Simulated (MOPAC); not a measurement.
**InHSCl2 (SMILES [SH][In]([Cl])[Cl]) at PM6-D3H4**

Aim: the vertical ionisation energy of InHSCl2 at PM6-D3H4, from 2 runs. 

The results are computed with MOPAC 23.2.5.

6 further runs of the same task are left out: 6 set aside as unsound or not needed.

## (1) The system as given

InHSCl2: 5 atoms, total charge 0, spin state singlet. SMILES: `[SH][In]([Cl])[Cl]`. The shape was relaxed beforehand at PM6-D3H4.

Bond lengths: S1–In2 2.423 Å, In2–Cl3 2.338 Å, In2–Cl4 2.341 Å, S1–H5 1.352 Å. Angles: S1–In2–Cl3 122.4°, S1–In2–Cl4 120.7°, Cl3–In2–Cl4 116.9°, In2–S1–H5 95.5°.

## (2) Vibrational wavenumbers at PM6-D3H4

input.mop reads:

```
FORCE THERMO(200,600,200) PM6-D3H4 AUX(PRECISION=6) T=10M THREADS=1
Cl2HInS
[SH][In]([Cl])[Cl]
S     -0.133613 1     1.800902 1     0.714799 1
In     0.321774 1    -0.473576 1     0.014879 1
Cl     2.186743 1    -1.665956 1     0.766229 1
Cl    -1.115876 1    -1.579224 1    -1.465666 1
H     -1.266958 1     1.934786 1    -0.009650 1
```

The run is started by

```bash
$ mopac input.mop
```

input.out:

```text
MOPAC v23.2.5
PM6-D3H4 CALCULATION RESULTS
[...]
           Empirical Formula: H S In Cl2  =     5 atoms
      MOLECULAR POINT GROUP   :   Cs
[...]
 DIPOLE           X         Y         Z       TOTAL
 POINT-CHG.    -1.650    -1.122    -0.004     1.995
 HYBRID         0.122     0.343     0.001     0.364
 SUM           -1.528    -0.779    -0.003     1.715
          GRADIENT NORM =   0.04587
[...]
          ZERO POINT ENERGY       7.325 KCAL/MOL
[...]
 FREQUENCY            83.19         S 1 -- In2         +88.4% (417.4%)      0.0%
[...]
 FREQUENCY            91.52         In2 -- Cl3         +33.8% (122.8%)      0.7%
[...]
 FREQUENCY           453.07         In2 -- Cl4         +53.4% ( 81.1%)     98.3%
[...]
 FREQUENCY           466.43         S 1 -- In2         +44.9% ( 82.6%)     98.4%
[...]
 FREQUENCY           697.87         S 1 -- H 5         +97.7% ( 99.5%)      0.7%
[...]
 FREQUENCY          2677.37         S 1 -- H 5         +99.9% (100.0%)    100.0%
[...]
   TEMP. (K)   PARTITION FUNCTION   H.O.F.    ENTHALPY  HEAT CAPACITY ENTROPY
                                   KCAL/MOL   CAL/MOLE    CAL/K/MOL  CAL/K/MOL
 298.00  VIB.     0.6387D+02                  2394.3240    12.7483    16.2950
         ROT.     0.5389D+06                   888.2803     2.9808    29.2065
         INT.     0.3442D+08                  3282.6043    15.7291    45.5015
         TRA.     0.3129D+28                  1480.4672     4.9680    42.0496
         TOT.                      -58.638    4763.0714    20.6971    87.5511
 200.00  VIB.     0.1536D+02                  1237.7579    10.6358    11.6168
         ROT.     0.2963D+06                   596.1613     2.9808    28.0178
[...]
           FORCE CONSTANT IN CARTESIAN COORDINATES (Millidynes/A)
    ATOM   CHEMICAL       X               Y               Z
   NUMBER   SYMBOL  FORCE CONSTANT  FORCE CONSTANT  FORCE CONSTANT
      1       S        3.155151        4.261799        0.047542
      2      In        4.699146        4.465799        0.288936
      3      Cl        0.944558        2.236525        0.034620
      4      Cl        0.857112        2.275568        0.032895
      5       H        0.320973        4.083594        0.015995
[...]
 * JOB ENDED NORMALLY *
[...]
```

Run time: 0.3 s. Hardware: 1 thread of Intel Xeon Platinum 8259CL at 2.50GHz (Skylake/Cascade Lake), shared host.

## (3) The doublet cation: a single-point energy at PM6-D3H4

run.mop reads:

```
PM6-D3H4 1SCF DOUBLET CHARGE=1 DISP AUX(PRECISION=6) T=10M THREADS=1
PM6-D3H4 energy

S -0.133613 1 1.800902 1 0.714799 1
In 0.321774 1 -0.473576 1 0.014879 1
Cl 2.186743 1 -1.665956 1 0.766229 1
Cl -1.115876 1 -1.579224 1 -1.465666 1
H -1.266958 1 1.934786 1 -0.009650 1
```

The run is started by

```bash
$ mopac run.mop
```

run.out:

```text
MOPAC v23.2.5
PM6-D3H4 CALCULATION RESULTS
[...]
           Empirical Formula: H S In Cl2  =     5 atoms
      MOLECULAR POINT GROUP   :   Cs
[...]
     SCF FIELD WAS ACHIEVED
[...]
                              SUM =        164.76263 KCAL/MOL = FINAL HEAT OF FORMATION
          TOTAL ENERGY            =       -744.41472 EV
          ELECTRONIC ENERGY       =      -1617.37763 EV
          CORE-CORE REPULSION     =        872.96291 EV
          COSMO AREA              =        144.24 SQUARE ANGSTROMS
          COSMO VOLUME            =        134.15 CUBIC ANGSTROMS
          IONIZATION POTENTIAL    =         15.340705 EV
          ALPHA SOMO LUMO (EV)    =        -15.347 -7.381
          BETA  SOMO LUMO (EV)    =        -15.341 -9.160
          NO. OF ALPHA ELECTRONS  =         12
          NO. OF BETA  ELECTRONS  =         11
          MOLECULAR WEIGHT        =        218.7939         POINT GROUP:  Cs
[...]
                             CARTESIAN COORDINATES
   1    S       -0.133613000     1.800902000     0.714799000
   2   In        0.321774000    -0.473576000     0.014879000
   3   Cl        2.186743000    -1.665956000     0.766229000
   4   Cl       -1.115876000    -1.579224000    -1.465666000
   5    H       -1.266958000     1.934786000    -0.009650000
           Empirical Formula: H S In Cl2  =     5 atoms
      MOLECULAR POINT GROUP   :   Cs
[...]
              NET ATOMIC CHARGES AND DIPOLE CONTRIBUTIONS
  ATOM NO.   TYPE          CHARGE      No. of ELECS.   s-Pop       p-Pop       d-Pop
    1          S           0.393183        5.6068     1.91598     3.51834     0.17249
    2         In           0.676418        2.3236     0.98536     1.33822
    3         Cl          -0.131751        7.1318     1.99784     5.13276     0.00115
    4         Cl          -0.145126        7.1451     1.99786     5.14611     0.00116
    5          H           0.207275        0.7927     0.79272
 DIPOLE           X         Y         Z       TOTAL
 POINT-CHG.    -2.597     8.353     1.929     8.957
 HYBRID         0.222     0.435     0.348     0.600
 SUM           -2.374     8.788     2.277     9.383
[...]
                    (S**2)  =    0.762206
[...]
 * JOB ENDED NORMALLY *
[...]
```

It took 0.06 s on 1 thread of Intel Xeon Platinum 8259CL at 2.50GHz (Skylake/Cascade Lake), shared host.

## (4) What came out

Level: PM6-D3H4.

| quantity | value |
| --- | --- |
| run 2, PM6-D3H4: heat of formation | -58.6 kcal/mol |
| run 2, PM6-D3H4: lowest harmonic wavenumber | 83 cm⁻¹ |
| run 2, PM6-D3H4: highest harmonic wavenumber | 2677 cm⁻¹ |
| run 2, PM6-D3H4: zero-point energy | 30.6 kJ/mol |
| doublet cation: total energy | -27.35674 Eh |
| doublet cation: HOMO energy (over α and β) | -15.34 eV |
| doublet cation: LUMO energy (over α and β) | -9.16 eV |
| doublet cation: dispersion energy | -2.29 kJ/mol |
| doublet cation: heat of formation | 164.8 kcal/mol |
| doublet cation: ⟨S²⟩ | 0.762 |
| vertical ionisation energy (to the doublet cation) | 9.688 eV |

**Reading.** The vertical ionisation energy comes to 9.69 eV (935 kJ/mol). All 9 modes (run 2, PM6-D3H4) are real, so the shape is a minimum at this level.
